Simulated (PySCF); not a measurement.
# C₄H₅BO: core binding energies at several levels of theory

Aim: compute the core binding energies of C₄H₅BO (`Bc1ccco1`) at several levels, and see how far they spread and what each costs.

Programs: PySCF 2.14.0, with density-fitted response routines of our own. Each step states its level of theory. These are calculated values for one molecule in the gas phase, unless marked as measured. Atoms are numbered from 0 throughout.

### 1 The starting structure

11 atoms, charge 0, multiplicity 1; geometry from: GFN2-xTB. The atoms were then displaced at random by about 0.01 Å, so the start is not that level's minimum.

Bonds of the start (Å): B0–C1 1.55, C1–C2 1.40, C2–C3 1.36, C3–C4 1.35, C4–O5 1.33, O5–C1 1.37, B0–H6 1.14, B0–H7 1.19, C2–H8 1.06, C3–H9 1.10, C4–H10 1.08.

### 2 Relaxing the molecule at PBE0-D3(BJ)/def2-SVP

What the job is given:

```
{"job": {"xc": "PBE0", "basis": "def2-SVP", "d3": "d3bj", "grid": 1, "shake": 0.01, "kind": "geom"}, "charge": 0, "multiplicity": 1}
B      2.142150    -0.091570     0.076230
C      0.599930     0.033970     0.031520
C     -0.386460    -0.911440    -0.260370
C     -1.581760    -0.276920    -0.147010
C     -1.341650     1.010320     0.190270
O     -0.035940     1.220530     0.305810
H      2.629350    -1.095410    -0.171580
H      2.778500     0.876630     0.337400
H     -0.184070    -1.927670    -0.488240
H     -2.585760    -0.713710    -0.285940
H     -1.996170     1.849430     0.396240
```

Command:

```console
$ OMP_NUM_THREADS=1 python probes_run.py task.json out
```

This one command runs all jobs of the session in turn.

Standard output:

```text
step   0  E = -254.98197681  max force = 0.068804
step   1  E = -254.98592004  max force = 0.012064
step   2  E = -254.98759097  max force = 0.014076
step   3  E = -254.98877185  max force = 0.005755
step   4  E = -254.98807917  max force = 0.013145
step   5  E = -254.98909865  max force = 0.002309
step   6  E = -254.98924979  max force = 0.000895
step   7  E = -254.98927212  max force = 0.001222
step   8  E = -254.98928722  max force = 0.000473
step   9  E = -254.98928885  max force = 0.000230
optimisation converged
```

Run time: 41 s. Hardware: 1 thread of Arm Neoverse V1, shared host; peak memory 0.44 GiB.

Along the way: (the energy doesn't fall at every step)

```tsv
step	energy from step 0 (eV)	largest force component (eV/Å)
0	0.0000	3.5380
1	-0.1073	0.6204
2	-0.1528	0.7238
3	-0.1849	0.2959
4	-0.1661	0.6759
5	-0.1938	0.1187
6	-0.1979	0.0460
7	-0.1985	0.0628
8	-0.1989	0.0243
9	-0.1990	0.0118
```

Distances of close pairs at the start and the end, largest changes first:

```tsv
bond	before (Å)	after (Å)	change (Å)
B0–H6	1.143	1.208	+0.065
C2–C3	1.358	1.413	+0.055
B0–C1	1.548	1.514	-0.034
C2–H8	1.061	1.089	+0.028
C3–C4	1.352	1.374	+0.022
B0–H7	1.188	1.207	+0.019
C3–H9	1.104	1.088	-0.016
C1–C2	1.397	1.387	-0.010
```

The next job starts from the end point, and lists it.

```tsv
at the end point	value
point group (found at 0.08 Å tolerance)	Cs
rotational constants (GHz, main isotopes)	8.944, 3.761, 2.648
dipole moment (D)	2.40
```

### 3 Core holes by ΔSCF: SCAN, X2C

What the job is given:

```
{"job": {"kind": "xps"}, "charge": 0, "multiplicity": 1}
B      2.049910     0.109037    -0.539668
C      0.586904     0.067915    -0.153014
C     -0.322254    -0.976198    -0.070485
C     -1.558375    -0.438881     0.352815
C     -1.328280     0.907332     0.503934
O     -0.074720     1.219778     0.209142
H      2.586238    -0.927128    -0.851857
H      2.663270     1.147994    -0.535741
H     -0.095081    -2.016459    -0.297437
H     -2.497107    -0.959987     0.526669
H     -1.974470     1.727539     0.812449
```

Method: delta-SCF UKS SCAN, pcX-2 on the ionised atom, pcseg-1 elsewhere, spin-free X2C.

Standard output:

```text
ground state, core basis on atom 0 (B), 140 functions
  cycle   1  E = -255.37720608  |g| = 4.14e-01
  cycle   2  E = -255.32532000  |g| = 6.29e-01
  cycle   3  E = -255.41564654  |g| = 1.79e-01
  cycle   4  E = -255.42319506  |g| = 5.42e-02
  cycle   5  E = -255.42388150  |g| = 2.32e-02
  cycle   6  E = -255.42403790  |g| = 7.01e-03
  cycle   7  E = -255.42404562  |g| = 4.04e-03
  cycle   8  E = -255.42405254  |g| = 6.50e-04
  cycle   9  E = -255.42404991  |g| = 3.57e-04
  E(ground) = -255.43578669 Eh
hole in B 1s of atom 0
  cycle   1  E = -247.82493198  |g| = 1.16e+00
  cycle   2  E = -246.24563912  |g| = 1.85e+00
  cycle   3  E = -247.93477120  |g| = 6.77e-01
  cycle   4  E = -248.16044735  |g| = 3.91e-01
  cycle   5  E = -248.24816234  |g| = 1.42e-01
  cycle   6  E = -248.25765994  |g| = 5.23e-02
  cycle   7  E = -248.26004716  |g| = 3.56e-02
  cycle   8  E = -248.26117981  |g| = 2.27e-02
  cycle   9  E = -248.26224917  |g| = 1.70e-02
  cycle  10  E = -248.26269549  |g| = 1.48e-02
  cycle  11  E = -248.26289534  |g| = 4.21e-03
  cycle  12  E = -248.26290513  |g| = 1.42e-03
  cycle  13  E = -248.26290790  |g| = 1.27e-03
  cycle  14  E = -248.26290990  |g| = 7.42e-04
  cycle  15  E = -248.26291068  |g| = 6.69e-04
  cycle  16  E = -248.26291289  |g| = 4.66e-04
  E(ion) = -248.27421289 Eh   <S^2> = 1.1325   hole on atom = 1.000   binding energy = 194.876 eV
ground state, core basis on atom 1 (C), 140 functions
  cycle   1  E = -255.43606693  |g| = 5.90e-02
  cycle   2  E = -255.43590033  |g| = 3.00e-02
  cycle   3  E = -255.43569205  |g| = 3.92e-02
  cycle   4  E = -255.43614640  |g| = 9.71e-03
  cycle   5  E = -255.43616838  |g| = 1.43e-03
  cycle   6  E = -255.43616926  |g| = 5.98e-04
  cycle   7  E = -255.43616847  |g| = 1.18e-04
  E(ground) = -255.44752825 Eh
hole in C 1s of atom 1
  cycle   1  E = -244.15085748  |g| = 1.52e+00
  cycle   2  E = -242.79043496  |g| = 2.24e+00
  cycle   3  E = -244.58774455  |g| = 5.32e-01
  cycle   4  E = -244.62214492  |g| = 4.30e-01
  cycle   5  E = -244.72677571  |g| = 1.08e-01
  cycle   6  E = -244.73114748  |g| = 5.25e-02
  cycle   7  E = -244.73235459  |g| = 2.23e-02
  cycle   8  E = -244.73255660  |g| = 7.59e-03
  cycle   9  E = -244.73259813  |g| = 2.87e-03
  cycle  10  E = -244.73261697  |g| = 1.90e-03
  cycle  11  E = -244.73263013  |g| = 1.46e-03
  cycle  12  E = -244.73263725  |g| = 9.93e-04
  cycle  13  E = -244.73263956  |g| = 4.57e-04
  E(ion) = -244.74224705 Eh   <S^2> = 0.7810   hole on atom = 1.000   binding energy = 291.306 eV
ground state, core basis on atom 2 (C), 140 functions
  cycle   1  E = -255.43433160  |g| = 6.05e-02
  cycle   2  E = -255.43407555  |g| = 4.01e-02
  cycle   3  E = -255.43411061  |g| = 3.66e-02
  cycle   4  E = -255.43443736  |g| = 1.21e-02
  cycle   5  E = -255.43447631  |g| = 1.19e-03
  cycle   6  E = -255.43447632  |g| = 5.68e-04
  cycle   7  E = -255.43447721  |g| = 2.06e-04
  E(ground) = -255.44541717 Eh
hole in C 1s of atom 2
  cycle   1  E = -244.16459446  |g| = 1.51e+00
  cycle   2  E = -243.18519367  |g| = 2.02e+00
  cycle   3  E = -244.57320760  |g| = 6.16e-01
  cycle   4  E = -244.64167409  |g| = 4.91e-01
  cycle   5  E = -244.74297974  |g| = 1.05e-01
  cycle   6  E = -244.74663416  |g| = 4.23e-02
  cycle   7  E = -244.74743945  |g| = 1.73e-02
  cycle   8  E = -244.74756609  |g| = 1.07e-02
  cycle   9  E = -244.74764110  |g| = 5.31e-03
  cycle  10  E = -244.74767147  |g| = 2.93e-03
  cycle  11  E = -244.74769324  |g| = 1.52e-03
  cycle  12  E = -244.74770193  |g| = 7.41e-04
  cycle  13  E = -244.74770401  |g| = 3.27e-04
  E(ion) = -244.75741906 Eh   <S^2> = 0.7918   hole on atom = 1.000   binding energy = 290.835 eV
ground state, core basis on atom 3 (C), 140 functions
  cycle   1  E = -255.43489309  |g| = 6.03e-02
  cycle   2  E = -255.43461576  |g| = 4.08e-02
  cycle   3  E = -255.43472901  |g| = 3.41e-02
  cycle   4  E = -255.43500657  |g| = 1.08e-02
  cycle   5  E = -255.43503939  |g| = 7.70e-04
  cycle   6  E = -255.43504104  |g| = 4.66e-04
  E(ground) = -255.44588785 Eh
hole in C 1s of atom 3
  cycle   1  E = -244.17096791  |g| = 1.51e+00
  cycle   2  E = -243.18366753  |g| = 2.02e+00
  cycle   3  E = -244.53254778  |g| = 6.71e-01
  cycle   4  E = -244.63265741  |g| = 5.02e-01
  cycle   5  E = -244.74559898  |g| = 9.53e-02
  cycle   6  E = -244.74871716  |g| = 3.58e-02
  cycle   7  E = -244.74933391  |g| = 1.35e-02
  cycle   8  E = -244.74943439  |g| = 7.87e-03
  cycle   9  E = -244.74949160  |g| = 3.39e-03
  cycle  10  E = -244.74952621  |g| = 2.40e-03
  cycle  11  E = -244.74953817  |g| = 1.70e-03
  cycle  12  E = -244.74954274  |g| = 8.82e-04
  cycle  13  E = -244.74954386  |g| = 3.90e-04
  E(ion) = -244.75950264 Eh   <S^2> = 0.7868   hole on atom = 1.000   binding energy = 290.791 eV
ground state, core basis on atom 4 (C), 140 functions
  cycle   1  E = -255.43690852  |g| = 6.02e-02
  cycle   2  E = -255.43665470  |g| = 3.90e-02
  cycle   3  E = -255.43666401  |g| = 3.88e-02
  cycle   4  E = -255.43701584  |g| = 1.15e-02
  cycle   5  E = -255.43704545  |g| = 1.01e-03
  cycle   6  E = -255.43704634  |g| = 6.20e-04
  cycle   7  E = -255.43704626  |g| = 9.84e-05
  E(ground) = -255.44785463 Eh
hole in C 1s of atom 4
  cycle   1  E = -244.11578744  |g| = 1.51e+00
  cycle   2  E = -242.14887505  |g| = 2.51e+00
  cycle   3  E = -244.50345531  |g| = 6.18e-01
  cycle   4  E = -244.54866452  |g| = 5.59e-01
  cycle   5  E = -244.69944730  |g| = 1.05e-01
  cycle   6  E = -244.70167745  |g| = 6.84e-02
  cycle   7  E = -244.70376983  |g| = 2.64e-02
  cycle   8  E = -244.70418839  |g| = 7.22e-03
  cycle   9  E = -244.70425334  |g| = 5.20e-03
  cycle  10  E = -244.70432149  |g| = 3.78e-03
  cycle  11  E = -244.70438520  |g| = 2.50e-03
  cycle  12  E = -244.70441856  |g| = 1.84e-03
  cycle  13  E = -244.70442622  |g| = 7.56e-04
  cycle  14  E = -244.70442668  |g| = 3.17e-04
  E(ion) = -244.71392043 Eh   <S^2> = 0.8096   hole on atom = 1.000   binding energy = 292.085 eV
ground state, core basis on atom 5 (O), 140 functions
  cycle   1  E = -255.46097837  |g| = 1.04e-01
  cycle   2  E = -255.45827472  |g| = 1.26e-01
  cycle   3  E = -255.46052199  |g| = 6.86e-02
  cycle   4  E = -255.46147741  |g| = 1.27e-02
  cycle   5  E = -255.46152566  |g| = 2.16e-03
  cycle   6  E = -255.46152692  |g| = 1.09e-03
  cycle   7  E = -255.46152694  |g| = 1.58e-04
  E(ground) = -255.47084323 Eh
hole in O 1s of atom 5
  cycle   1  E = -234.78015563  |g| = 2.23e+00
  cycle   2  E = -233.73297449  |g| = 2.51e+00
  cycle   3  E = -235.28863181  |g| = 7.98e-01
  cycle   4  E = -235.37775261  |g| = 6.30e-01
  cycle   5  E = -235.60918477  |g| = 9.01e-02
  cycle   6  E = -235.61263545  |g| = 3.45e-02
  cycle   7  E = -235.61305132  |g| = 2.02e-02
  cycle   8  E = -235.61325487  |g| = 7.96e-03
  cycle   9  E = -235.61329213  |g| = 2.61e-03
  cycle  10  E = -235.61329859  |g| = 1.00e-03
  cycle  11  E = -235.61329909  |g| = 6.61e-04
  cycle  12  E = -235.61330060  |g| = 4.58e-04
  E(ion) = -235.62295565 Eh   <S^2> = 0.7643   hole on atom = 1.000   binding energy = 540.089 eV
```

Wall time 41 s (1 thread of Arm Neoverse V1, shared host); peak memory 0.48 GiB.

The holes in one table. −ε is the ground-state orbital energy:

```tsv
hole	stands for	environment	ΔSCF (eV)	−ε (eV)	⟨S²⟩
B1s on B0	B0	boron bonded to C, 2 H	194.88 (doubtful)	179.9	1.133
C1s on C1	C1	substituted aromatic carbon next to the ring oxygen	291.31	274.7	0.781
C1s on C2	C2	aromatic CH	290.84	274.3	0.792
C1s on C3	C3	aromatic CH	290.79	274.2	0.787
C1s on C4	C4	aromatic CH next to the ring oxygen	292.09	275.7	0.810
O1s on O5	O5	aromatic ring oxygen	540.09	518.7	0.764
```

Doubtful: the ion did not converge, its hole moved, or its ⟨S²⟩ is well above 0.75.

### 4 X-ray photoelectron lines: B3LYP, X2C

Settings changed since step 3:

```diff
@@ -1,2 +1,2 @@
-{"job": {"kind": "xps"}, "charge": 0, "multiplicity": 1}
+{"job": {"kind": "xps", "xc": "B3LYP"}, "charge": 0, "multiplicity": 1}
 B      2.049910     0.109037    -0.539668
```

With the program's defaults for keys left out, this is: delta-SCF UKS B3LYP, pcX-2 on the ionised atom, pcseg-1 elsewhere, spin-free X2C.

Standard output:

```text
ground state, core basis on atom 0 (B), 140 functions
  cycle   1  E = -255.51679304  |g| = 4.17e-01
  cycle   2  E = -255.47181312  |g| = 6.44e-01
  cycle   3  E = -255.55697338  |g| = 1.18e-01
  cycle   4  E = -255.55965429  |g| = 4.75e-02
  cycle   5  E = -255.56017170  |g| = 1.61e-02
  cycle   6  E = -255.56024141  |g| = 3.95e-03
  cycle   7  E = -255.56024420  |g| = 1.93e-03
  cycle   8  E = -255.56024469  |g| = 1.75e-04
  E(ground) = -255.56004104 Eh
hole in B 1s of atom 0
  cycle   1  E = -247.94603242  |g| = 1.16e+00
  cycle   2  E = -246.58667262  |g| = 1.77e+00
  cycle   3  E = -248.13822322  |g| = 5.96e-01
  cycle   4  E = -248.32666807  |g| = 3.04e-01
  cycle   5  E = -248.37538369  |g| = 1.10e-01
  cycle   6  E = -248.38107566  |g| = 3.14e-02
  cycle   7  E = -248.38182947  |g| = 1.18e-02
  cycle   8  E = -248.38208235  |g| = 7.60e-03
  cycle   9  E = -248.38227676  |g| = 6.06e-03
  cycle  10  E = -248.38264393  |g| = 5.64e-03
  cycle  11  E = -248.38268004  |g| = 2.42e-03
  cycle  12  E = -248.38268388  |g| = 5.95e-04
  cycle  13  E = -248.38268440  |g| = 3.68e-04
  E(ion) = -248.38245727 Eh   <S^2> = 0.9142   hole on atom = 1.000   binding energy = 195.312 eV
ground state, core basis on atom 1 (C), 140 functions
  cycle   1  E = -255.57010126  |g| = 4.62e-02
  cycle   2  E = -255.56994014  |g| = 3.43e-02
  cycle   3  E = -255.57010653  |g| = 2.23e-02
  cycle   4  E = -255.57022698  |g| = 5.66e-03
  cycle   5  E = -255.57023485  |g| = 9.02e-04
  cycle   6  E = -255.57023469  |g| = 3.14e-04
  E(ground) = -255.56998726 Eh
hole in C 1s of atom 1
  cycle   1  E = -244.28948560  |g| = 1.52e+00
  cycle   2  E = -243.23587080  |g| = 2.11e+00
  cycle   3  E = -244.77743372  |g| = 4.17e-01
  cycle   4  E = -244.81632383  |g| = 2.91e-01
  cycle   5  E = -244.86114061  |g| = 6.84e-02
  cycle   6  E = -244.86305888  |g| = 2.49e-02
  cycle   7  E = -244.86333208  |g| = 9.79e-03
  cycle   8  E = -244.86336770  |g| = 3.16e-03
  cycle   9  E = -244.86337428  |g| = 7.92e-04
  cycle  10  E = -244.86337507  |g| = 3.32e-04
  E(ion) = -244.86316050 Eh   <S^2> = 0.7636   hole on atom = 1.000   binding energy = 291.348 eV
ground state, core basis on atom 2 (C), 140 functions
  cycle   1  E = -255.56850134  |g| = 4.53e-02
  cycle   2  E = -255.56830813  |g| = 3.41e-02
  cycle   3  E = -255.56841596  |g| = 2.66e-02
  cycle   4  E = -255.56858916  |g| = 6.20e-03
  cycle   5  E = -255.56859605  |g| = 5.69e-04
  cycle   6  E = -255.56859651  |g| = 1.78e-04
  E(ground) = -255.56837637 Eh
hole in C 1s of atom 2
  cycle   1  E = -244.30317818  |g| = 1.52e+00
  cycle   2  E = -243.51816887  |g| = 1.93e+00
  cycle   3  E = -244.77955631  |g| = 4.71e-01
  cycle   4  E = -244.81899407  |g| = 3.73e-01
  cycle   5  E = -244.87562682  |g| = 6.40e-02
  cycle   6  E = -244.87715469  |g| = 1.93e-02
  cycle   7  E = -244.87732973  |g| = 5.96e-03
  cycle   8  E = -244.87735019  |g| = 3.02e-03
  cycle   9  E = -244.87735849  |g| = 1.44e-03
  cycle  10  E = -244.87736172  |g| = 1.17e-03
  cycle  11  E = -244.87736326  |g| = 3.33e-04
  E(ion) = -244.87722415 Eh   <S^2> = 0.7666   hole on atom = 1.000   binding energy = 290.921 eV
ground state, core basis on atom 3 (C), 140 functions
  cycle   1  E = -255.56900294  |g| = 4.37e-02
  cycle   2  E = -255.56894028  |g| = 2.31e-02
  cycle   3  E = -255.56897820  |g| = 1.90e-02
  cycle   4  E = -255.56906506  |g| = 3.90e-03
  cycle   5  E = -255.56906978  |g| = 3.97e-04
  E(ground) = -255.56866945 Eh
hole in C 1s of atom 3
  cycle   1  E = -244.30982378  |g| = 1.52e+00
  cycle   2  E = -243.54615834  |g| = 1.91e+00
  cycle   3  E = -244.76207056  |g| = 5.09e-01
  cycle   4  E = -244.81211333  |g| = 3.93e-01
  cycle   5  E = -244.87815002  |g| = 6.10e-02
  cycle   6  E = -244.87951182  |g| = 2.01e-02
  cycle   7  E = -244.87969966  |g| = 5.91e-03
  cycle   8  E = -244.87971875  |g| = 2.67e-03
  cycle   9  E = -244.87972362  |g| = 8.70e-04
  cycle  10  E = -244.87972621  |g| = 4.15e-04
  E(ion) = -244.87939419 Eh   <S^2> = 0.7635   hole on atom = 1.000   binding energy = 290.870 eV
ground state, core basis on atom 4 (C), 140 functions
  cycle   1  E = -255.57088059  |g| = 4.67e-02
  cycle   2  E = -255.57064174  |g| = 3.88e-02
  cycle   3  E = -255.57088317  |g| = 2.22e-02
  cycle   4  E = -255.57100550  |g| = 4.42e-03
  cycle   5  E = -255.57100928  |g| = 3.91e-04
  E(ground) = -255.57063775 Eh
hole in C 1s of atom 4
  cycle   1  E = -244.25343841  |g| = 1.52e+00
  cycle   2  E = -243.07733284  |g| = 2.18e+00
  cycle   3  E = -244.73181799  |g| = 4.46e-01
  cycle   4  E = -244.77025531  |g| = 3.46e-01
  cycle   5  E = -244.83205195  |g| = 6.89e-02
  cycle   6  E = -244.83387018  |g| = 1.61e-02
  cycle   7  E = -244.83399995  |g| = 5.22e-03
  cycle   8  E = -244.83402130  |g| = 2.23e-03
  cycle   9  E = -244.83402738  |g| = 1.39e-03
  cycle  10  E = -244.83403150  |g| = 7.07e-04
  cycle  11  E = -244.83403275  |g| = 6.54e-04
  cycle  12  E = -244.83403319  |g| = 1.54e-04
  E(ion) = -244.83369438 Eh   <S^2> = 0.7703   hole on atom = 1.000   binding energy = 292.167 eV
ground state, core basis on atom 5 (O), 140 functions
  cycle   1  E = -255.59439438  |g| = 7.07e-02
  cycle   2  E = -255.59380694  |g| = 6.53e-02
  cycle   3  E = -255.59425084  |g| = 4.18e-02
  cycle   4  E = -255.59457863  |g| = 5.46e-03
  cycle   5  E = -255.59458852  |g| = 5.15e-04
  cycle   6  E = -255.59458720  |g| = 1.10e-04
  E(ground) = -255.59451670 Eh
hole in O 1s of atom 5
  cycle   1  E = -234.92613214  |g| = 2.24e+00
  cycle   2  E = -234.16093227  |g| = 2.41e+00
  cycle   3  E = -235.58925856  |g| = 5.93e-01
  cycle   4  E = -235.62973276  |g| = 4.77e-01
  cycle   5  E = -235.75392228  |g| = 5.41e-02
  cycle   6  E = -235.75503267  |g| = 1.32e-02
  cycle   7  E = -235.75508965  |g| = 7.87e-03
  cycle   8  E = -235.75512182  |g| = 1.87e-03
  cycle   9  E = -235.75512412  |g| = 5.70e-04
  cycle  10  E = -235.75512405  |g| = 2.21e-04
  E(ion) = -235.75490751 Eh   <S^2> = 0.7575   hole on atom = 1.000   binding energy = 539.863 eV
```

It took 41 s on 1 thread of Arm Neoverse V1, shared host; peak memory 0.55 GiB.

The holes in one table. −ε is the ground-state orbital energy:

```tsv
hole	stands for	environment	ΔSCF (eV)	−ε (eV)	⟨S²⟩
B1s on B0	B0	boron bonded to C, 2 H	195.31 (doubtful)	183.5	0.914
C1s on C1	C1	substituted aromatic carbon next to the ring oxygen	291.35	278.1	0.764
C1s on C2	C2	aromatic CH	290.92	277.6	0.767
C1s on C3	C3	aromatic CH	290.87	277.5	0.763
C1s on C4	C4	aromatic CH next to the ring oxygen	292.17	279.1	0.770
O1s on O5	O5	aromatic ring oxygen	539.86	523.0	0.758
```

Doubtful: the ion did not converge, its hole moved, or its ⟨S²⟩ is well above 0.75.

[end of part 1 of 4]
